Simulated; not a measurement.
# FeB4: from a guess to a relaxed structure, part 2 of 2

Where does this trial cell of FeB4 go when cell and atoms are let free?

DFT PBE, scalar-relativistic, plane waves, PAW.

### 4 Coarse relaxation, continued

The end of the coarse run is made exact in the group found at a tolerance of 0.06 Å and reduced to its primitive cell.

Input file input.yaml:

```yaml
crystal:
  lattice:
    - [3.5981607964, 0.0, 0.0]
    - [-1.7990803982, 3.1160986566, 0.0]
    - [0.0, 0.0, 3.6087391946]
  atoms:
    - { symbol: Fe, position: [0.0, 0.0, 0.5], spin: 1.09 }
    - { symbol: B, position: [0.8301231692, 0.1698768308, 0.0] }
    - { symbol: B, position: [0.8301231692, 0.6602463385, 0.0] }
    - { symbol: B, position: [0.3397536615, 0.1698768308, 0.0] }
    - { symbol: B, position: [0.3333333333, 0.6666666667, 0.0] }
basis:
  ecutwfc: 420
kpoints:
  mp_grid: { grid: [6, 6, 6] }
hamiltonian:
  xc: pbe
scf:
  occupations: { method: gaussian, width: 0.1 }
  lower_state_search: "off"
output:
  forces: true
  stress: true
  eigenvalues: true
  populations: true
magnetization:
  spin_polarized: true
relax:
  adjacent_minimum: "off"
  f_tol: 0.04
  max_steps: 70
  cell: { stress_tol: 0.4 }
```

The run is started by

```console
$ dft run input.yaml --threads 1 --pin off --max-ram 2560MiB --backend cpu --events-out ev --progress --plain --runs-dir out
```

Standard output, shortened:

```text
[...]
relax step   4: F+E_penalty+E_count = -5100.81978124 eV  Δ(F+E_penalty+E_count) = +2.696e-4 eV  max|allowed force component| = 1.641e-2 eV/Å  Δτ_max = 0.0000 Å  P = +0.021 GPa  Ω = 40.278 Å³  stress off target by 7.30e-2 GPa  SCF on the basis re-selected at this cell (its energy is not [...]
SCF converged after 5 iterations
Magnetization: 0.5635 μB (14.2817 up, 13.7183 down)
Absolute magnetization: 0.9912 μB (∫|ρ↑−ρ↓|, with the PAW one-centre terms)
Spin contamination: 0.0464 ħ² per cell (⟨S²⟩ above its minimum at these occupations)
Per-site moments (μB) at R_I (Å): [(0.7023434413488258, 0.8574368697306006), (-0.029486052230915497, 0.72882467350454), (-0.029486052230915674, 0.72882467350454), (-0.029486052230915525, 0.72882467350454), (-0.020034116573580542, 0.7442399691170568)]
Free energy (F): -5100.819781 eV
[...]
  cell:  # Å, volume = 40.2782 Å³
    - [3.6081799557095158, 1.1123501342329492e-18, 2.0858307762685684e-33]
    - [-1.8040899778547579, 3.1247755030702513, 7.634670521097121e-34]
    - [2.0919630059708954e-33, 2.0919630059708954e-33, 3.5724247303031933]
  atoms:
    - { symbol: Fe, position: [-7.408383092767551e-18, -7.403226507940237e-18, 0.49999999999999994] }
    - { symbol: B, position: [0.8298927912902009, 0.17010720870979898, -8.552847072295026e-50] }
    - { symbol: B, position: [0.8298927912902009, 0.6597855825804019, 0.0] }
    - { symbol: B, position: [0.34021441741959807, 0.17010720870979898, 0.0] }
    - { symbol: B, position: [0.33333333333333326, 0.6666666666666666, 0.0] }
--- Löwdin populations: 5 sites ---
  site symbol       q [e]    m [muB]
     0     Fe     15.4479     0.7912
     1      B      3.1333    -0.0569
     2      B      3.1333    -0.0569
     3      B      3.1333    -0.0569
     4      B      2.9788    -0.0464
  spilling = 0.006196 (of n_electrons = 28.000000)
```

Run time: 24 s. Hardware: 1 thread of Arm Neoverse V2, shared host; peak memory 0.34 GiB.

Per atom:

```csv
atom,moment in the atom's sphere (μB),Löwdin electrons
Fe1,0.70,15.45
B2,-0.03,3.13
B3,-0.03,3.13
B4,-0.03,3.13
B5,-0.02,2.98
```

The Löwdin counts miss 0.17 of the 28 electrons, which the atomic orbitals do not span, so they are no charges.

### 5 Full relaxation

The end of the coarse run is made exact in the group found at a tolerance of 0.06 Å and reduced to its primitive cell.

Input file input.yaml:

```yaml
crystal:
  lattice:
    - [3.6081799557, 0.0, 0.0]
    - [-1.8040899779, 3.1247755031, 0.0]
    - [0.0, 0.0, 3.5724247303]
  atoms:
    - { symbol: Fe, position: [0.0, 0.0, 0.5], spin: 0.77 }
    - { symbol: B, position: [0.8298927913, 0.1701072087, 0.0] }
    - { symbol: B, position: [0.8298927913, 0.6597855826, 0.0] }
    - { symbol: B, position: [0.3402144174, 0.1701072087, 0.0] }
    - { symbol: B, position: [0.3333333333, 0.6666666667, 0.0] }
basis:
  ecutwfc: 420
kpoints:
  mp_grid: { grid: [12, 12, 10] }
hamiltonian:
  xc: pbe
scf:
  occupations: { method: gaussian, width: 0.1 }
output:
  forces: true
  stress: true
  eigenvalues: true
  populations: true
  write_density: true
  write_potential: true
  elf: true
  volumetric_format: npy
magnetization:
  spin_polarized: true
relax:
  adjacent_minimum: "off"
  f_tol: 0.01
  max_steps: 80
  cell: { stress_tol: 0.05 }
```

The run is started by

```console
$ dft run input.yaml --threads 1 --pin off --max-ram 2560MiB --backend cpu --events-out ev --progress --plain --runs-dir out
```

Standard output, shortened:

```text
Warning: RAYON_NUM_THREADS=1 ignored (pool sized by the plan → 1); use --threads N
[...]
[... 4 set-up lines as earlier in the session ...]
[...]
Crystal: 5 atoms, lattice volume = 40.278 Å³
Basis set: ecut = 420 eV, 767 PW (Γ), exchange–correlation on 50×50×48 points (8 copies of the dense FFT grid, shifted against one another)
Bands: 20, of which v1, the nominal top of the filled ones, is band 14 counted from 1 (13 counted from 0)
[... 2 set-up lines as earlier in the session ...]
Magnetic group: BNS 187.209 (UNI 1439), of the structure as read, at distance tolerance 3.4e-5 Å
k-points: 114 of 1440 (time reversal used)
[...]
  cell:  # Å, volume = 40.4112 Å³
    - [3.603581455549434, 2.8830655555076547e-11, 3.0637164322059857e-19]
    - [-1.801790727799685, 3.1207930850978975, -1.5318582161242556e-19]
    - [3.033356562962567e-19, -4.014303484863679e-33, 3.593370889862148]
  atoms:
    - { symbol: Fe, position: [1.4803376234357234e-17, -1.8508921621941767e-17, 0.4999999999999999] }
    - { symbol: B, position: [0.8300216814820981, 0.16997831851790188, 3.6132264287510204e-21] }
    - { symbol: B, position: [0.830021681482098, 0.6600433629641962, -3.3481088376956853e-32] }
    - { symbol: B, position: [0.3399566370358038, 0.16997831851790196, -3.613226428717542e-21] }
    - { symbol: B, position: [0.3333333333333333, 0.6666666666666666, -1.9038060660205918e-35] }
--- Löwdin populations: 5 sites ---
  site symbol       q [e]    m [muB]
     0     Fe     15.4302     1.0206
     1      B      3.1367    -0.0584
     2      B      3.1367    -0.0584
     3      B      3.1367    -0.0584
     4      B      2.9838    -0.0457
  spilling = 0.006283 (of n_electrons = 28.000000)
```

Wall time 1.7 min (1 thread of Arm Neoverse V2, shared host); peak memory 0.48 GiB.

The steps of the relaxation:

| step | E - E(step 1) (eV/cell) | largest force component (eV/Å) | pressure (GPa) | volume (Å³) |
| --- | --- | --- | --- | --- |
| 1 | 0.0000 | 0.0165 | 0.57 | 40.28 |
| 2 | -0.0007 | 0.0059 | 0.27 | 40.34 |
| 3 | -0.0011 | 0.0078 | -0.02 | 40.41 |
| 4 | -0.0013 | 0.0077 | -0.01 | 40.41 |

Step 1 is the start. Step 4 repeats the geometry before it on a plane-wave basis chosen anew for that cell, so its energy need not be comparable with the rows above.

|  | before | after | change |
| --- | --- | --- | --- |
| a (Å) | 3.608 | 3.604 | -0.1 % |
| b (Å) | 3.608 | 3.604 | -0.1 % |
| c (Å) | 3.572 | 3.593 | +0.6 % |
| volume (Å³/atom) | 8.06 | 8.08 | +0.3 % |
| shortest distance (Å) | 1.767 | 1.766 | 0.0 % |
| space group (0.01 Å) | P-6m2 | P-6m2 | same |

The run keeps the 12 symmetry operations of the start, so it could not have lowered the symmetry.

By site:

```csv
atom,moment in the atom's sphere (μB),Löwdin electrons
Fe1,0.91,15.43
B2,-0.03,3.14
B3,-0.03,3.14
B4,-0.03,3.14
B5,-0.02,2.98
```

The Löwdin counts miss 0.18 of the 28 electrons, which the atomic orbitals do not span, so they are no charges.

Density in a lattice plane of the grid's cell (edges 3.60 and 3.60 Å, at 0.000 of the third edge), which holds B.

Values in e/Å³, 12 rows by 12 columns:
```
0.66 0.66 0.67 0.69 0.72 0.73 0.72 0.71 0.69 0.68 0.67 0.67
0.74 0.67 0.65 0.70 0.76 0.78 0.77 0.70 0.65 0.67 0.73 0.74
0.75 0.69 0.70 0.75 0.59 0.60 0.76 0.70 0.70 0.73 0.59 0.61
0.76 0.72 0.76 0.59 0.31 0.60 0.76 0.71 0.75 0.59 0.30 0.58
0.72 0.73 0.78 0.60 0.60 0.77 0.73 0.72 0.77 0.61 0.60 0.76
0.69 0.72 0.77 0.76 0.76 0.73 0.70 0.75 0.82 0.82 0.81 0.75
0.72 0.71 0.70 0.70 0.71 0.72 0.75 0.77 0.80 0.80 0.78 0.75
0.76 0.69 0.65 0.70 0.75 0.77 0.82 0.80 0.76 0.80 0.81 0.77
0.75 0.68 0.67 0.73 0.59 0.61 0.82 0.80 0.80 0.81 0.59 0.60
0.74 0.67 0.73 0.59 0.30 0.60 0.81 0.78 0.81 0.59 0.29 0.59
0.66 0.67 0.74 0.61 0.58 0.76 0.75 0.75 0.77 0.60 0.59 0.72
0.61 0.66 0.74 0.75 0.76 0.72 0.69 0.72 0.76 0.75 0.74 0.66
```
Columns run along the first of these edges and rows up along the second, over one cell in 12 and 12 even steps from the bottom left corner. Atoms in the plane (fractional): B at (0.83, 0.17), B at (0.83, 0.66), B at (0.34, 0.17), B at (0.33, 0.67).

ELF in the same plane.

Ten even steps from ' ' (0.01) to '@' (0.81):
```
**############%%%%@@@@@@@@@@@@%%##############**
**########%%%%%%@@@@%%%%@@@@@@%%%%##########****
**######%%%%%%%%%%######%%%%%%%%%%######**++++++
++**##%%%%%%##**++----++**##%%%%%%##**++--------
++##%%%%%%##++--..  ..--++##%%%%%%**==::..  ..::
++##%%%%%%++::        --**%%%%%%##==::        ::
##%%@@%%##--..      ::++##%%@@%%**--        ..==
%%@@@@%%**--..    ::++##%%@@%%##++::      ..==**
@@@@@@%%**==::::--++##%%@@@@%%##**==::::--++##%%
@@@@@@%%##**++**##%%@@@@@@@@@@%%##******##%%%%@@
@@@@@@%%%%%%%%%%%%@@@@@@@@@@@@@@@@%%%%@@@@@@@@@@
%%%%%%%%%%%%%%%%%%%%%%%%%%@@@@@@@@@@@@@@@@@@%%%%
##%%%%%%%%%%%%%%##****##%%@@@@@@@@@@@@@@%%##****
++####%%######++==----==**%%@@@@@@@@%%**==----==
++**######**==::..    --**%%@@@@@@%%**--..  ..::
++######**==::        --**%%@@@@%%++::        ::
**####**++::        ..==##@@@@@@**--        ..--
**####**==::      ..==##%%@@@@%%++::      ..--++
********++--::..::==##%%@@@@%%##++--::..::==++**
**********++++++**%%%%@@@@@@%%%%**++++++********
```
Columns run along the first of these edges and rows up along the second, over one cell in 24 and 20 even steps from the bottom left corner. Atoms in the plane (fractional): B at (0.83, 0.17), B at (0.83, 0.66), B at (0.34, 0.17), B at (0.33, 0.67).

Both are smooth fields of the valence electrons: close to the nuclei they are not physical.

Spin density (up less down) in a lattice plane of the grid's cell (edges 3.60 and 3.60 Å, at 0.000 of the third edge), which holds B.

Values in e/Å³, 12 rows by 12 columns:
```
-0.01 -0.01 -0.01 -0.01 -0.01 -0.01 -0.01 -0.01 -0.01 -0.01 -0.01 -0.01
-0.01 -0.01 -0.01 -0.01 -0.01 -0.01 -0.01 -0.01 -0.01 -0.01 -0.01 -0.01
-0.01 -0.01 -0.01 -0.01 -0.01 -0.01 -0.01 -0.01 -0.01 -0.01 -0.01 -0.01
-0.01 -0.01 -0.01 -0.01  0.00 -0.01 -0.01 -0.01 -0.01 -0.01 -0.01 -0.01
-0.01 -0.01 -0.01 -0.01 -0.01 -0.01 -0.01 -0.01 -0.01 -0.01 -0.01 -0.01
-0.01 -0.01 -0.01 -0.01 -0.01 -0.01 -0.01 -0.01 -0.01 -0.01 -0.01 -0.01
-0.01 -0.01 -0.01 -0.01 -0.01 -0.01 -0.01 -0.01 -0.01 -0.01 -0.01 -0.01
-0.01 -0.01 -0.01 -0.01 -0.01 -0.01 -0.01 -0.01 -0.01 -0.01 -0.01 -0.01
-0.01 -0.01 -0.01 -0.01 -0.01 -0.01 -0.01 -0.01 -0.01 -0.01 -0.01 -0.01
-0.01 -0.01 -0.01 -0.01 -0.01 -0.01 -0.01 -0.01 -0.01 -0.01 -0.01 -0.01
-0.01 -0.01 -0.01 -0.01 -0.01 -0.01 -0.01 -0.01 -0.01 -0.01 -0.01 -0.01
 0.00 -0.01 -0.01 -0.01 -0.01 -0.01 -0.01 -0.01 -0.01 -0.01 -0.01 -0.01
```
Columns run along the first of these edges and rows up along the second, over one cell in 12 and 12 even steps from the bottom left corner. Atoms in the plane (fractional): B at (0.83, 0.17), B at (0.83, 0.66), B at (0.34, 0.17), B at (0.33, 0.67).

The highest ELF values outside the cores: 0.81 beside B, off the lines to its neighbours, 0.9 Å from B; 0.75 on the B–B line, 0.9 Å from B; 0.70 on the B–Fe line, 0.8 Å from B.

### 6 Outcome

The summary covers parts 1 to 2.

| quantity | value |
| --- | --- |
| symmetry at the end (tolerance 0.05 Å) | space group P-6m2 (No. 187) |
| conventional cell | a = 3.604 Å, b = 3.604 Å, c = 3.593 Å, α = 90.00°, β = 90.00°, γ = 120.00° |
| volume | 8.08 Å³/atom |
| energy over the elements | +0.67 eV/atom |
| gap on the mesh | none (metal) |
| total moment | 0.79 μB/cell |

The space group P-6m2 (No. 187) is kept, at nearly the size of the first guess. With a positive formation energy it can't be a ground state. No finished test with a distortion of lower symmetry is shown, so the end may be a saddle point. Other magnetic orders were not searched.
